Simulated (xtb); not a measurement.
# GFN0-xTB run of doublet CH3AlClGa+

Aim: energy and forces of doublet CH3AlClGa+. 

The calculation is run with xtb 6.7.1.

18 further runs of the same task are left out: 18 set aside as unsound or not needed.

### Step 1. The system as given

CH3AlClGa+: 7 atoms, total charge +1, spin state doublet. As SMILES of the parent species, `[Cl][Al]1[CH2][GaH]1`. The shape comes from GFN2-xTB, which is rough for such elements, and wasn't checked as a minimum. That shape belongs to the parent species and isn't relaxed for this state.

Bond lengths: Cl1–Al2 2.032 Å, Al2–C3 1.927 Å, Al2–Ga4 2.600 Å, C3–H5 1.114 Å, C3–H6 1.101 Å, Ga4–H7 1.800 Å. Angles: Cl1–Al2–C3 163.3°, Cl1–Al2–Ga4 131.7°, C3–Al2–Ga4 64.1°, Al2–C3–H5 101.0°, Al2–C3–H6 124.0°, Al2–Ga4–H7 158.4°, H5–C3–H6 104.8°.

### Step 2. Energy and forces at GFN0-xTB

Input file coord:

```
$coord
     -5.141604634404     -3.404379408036      1.175220676905  cl
     -1.909549351673     -1.356615487608      0.841872988521  al
      1.506111721327     -0.149741898115      1.204832685278  c
     -0.340131805171      1.724129424325     -2.648092115699  ga
      1.217909590060      1.494867850885      2.487597675935  h
      3.041570889369     -1.247200344992      2.082308113986  h
      1.625674693232      2.938939863540     -5.143758922186  h
$end
```

Started as:

```sh
xtb --chrg 1 -u 1 --grad --gfn 0 -- coord | tee out.txt
```

What it wrote:

```text
* xtb version 6.7.1
[...]
          :  # basis functions                  40          :
[...]
          :  # electrons                        19          :
[...]
 Zeroth order Hamiltonian       ...        0 min,  0.000 sec ( 11.736%)
[...]
         ::                     SUMMARY                     ::
         :::::::::::::::::::::::::::::::::::::::::::::::::::::
         :: total energy              -8.866951293905 Eh    ::
         :: gradient norm              0.038739511136 Eh/a0 ::
         :: HOMO-LUMO gap              2.535607104681 eV    ::
         ::.................................................::
         :: H0 energy                -10.195346015417 Eh    ::
         :: repulsion energy           0.056899661522 Eh    ::
         :: electrostat energy         1.272889139135 Eh    ::
         :: -> Gsolv                   0.000000000000 Eh    ::
         ::    -> Gsasa                0.000000000000 Eh    ::
         ::    -> Gshift               0.000000000000 Eh    ::
         :: dispersion energy         -0.001394079144 Eh    ::
         :: short-range corr.          0.000000000000 Eh    ::
         :: add. restraining           0.000000000000 Eh    ::
         :: total charge               1.000000000000 e     ::
         :::::::::::::::::::::::::::::::::::::::::::::::::::::
[...]
        10        1.0000           -0.3799727             -10.3396 (HOMO)
        11                         -0.2867909              -7.8040 (LUMO)
[...]
     #   Z          covCN         q      C6AA      α(0)
     1  17 cl       0.769    -0.090    99.857    15.274
     2  13 al       2.493     0.345   140.849    23.315
     3   6 c        3.161    -0.458    43.696    10.776
     4  31 ga       2.042     0.658   236.297    33.665
     5   1 h        0.925     0.209     1.055     1.606
     6   1 h        0.923     0.272     0.797     1.396
     7   1 h        0.690     0.065     2.312     2.421
[...]
     #   Z sym  total        # sym  WBO       # sym  WBO       # sym  WBO
 ---------------------------------------------------------------------------
     1  17 cl   1.171 --     2 al   1.069
     2  13 al   2.809 --     3 c    1.162     1 cl   1.069     4 ga   0.436
     3   6 c    3.643 --     2 al   1.162     6 h    0.942     5 h    0.894
                             4 ga   0.499
     4  31 ga   1.697 --     7 h    0.746     3 c    0.499     2 al   0.436
     5   1 h    0.988 --     3 c    0.894
     6   1 h    0.993 --     3 c    0.942
     7   1 h    0.823 --     4 ga   0.746
 ---------------------------------------------------------------------------
[...]
          | TOTAL ENERGY               -8.866951293905 Eh   |
          | GRADIENT NORM               0.038739511136 Eh/α |
          | HOMO-LUMO GAP               2.535607104681 eV   |
           -------------------------------------------------
[...]
```

Standard error:

```text
normal termination of xtb
```

It took 0.026 s on 1 thread of Intel Xeon 6975P-C (Granite Rapids), shared host.

### Step 3. Results

At GFN0-xTB:

| quantity | value |
| --- | --- |
| total energy | -8.86695 Eh |
| HOMO energy (partly filled) | -10.34 eV |
| LUMO energy | -7.80 eV |
| dispersion energy | -3.66 kJ/mol |
| largest force on an atom | 1.528 eV/Å |
| mean polarisability (D4 model) | 88.5 bohr³ |
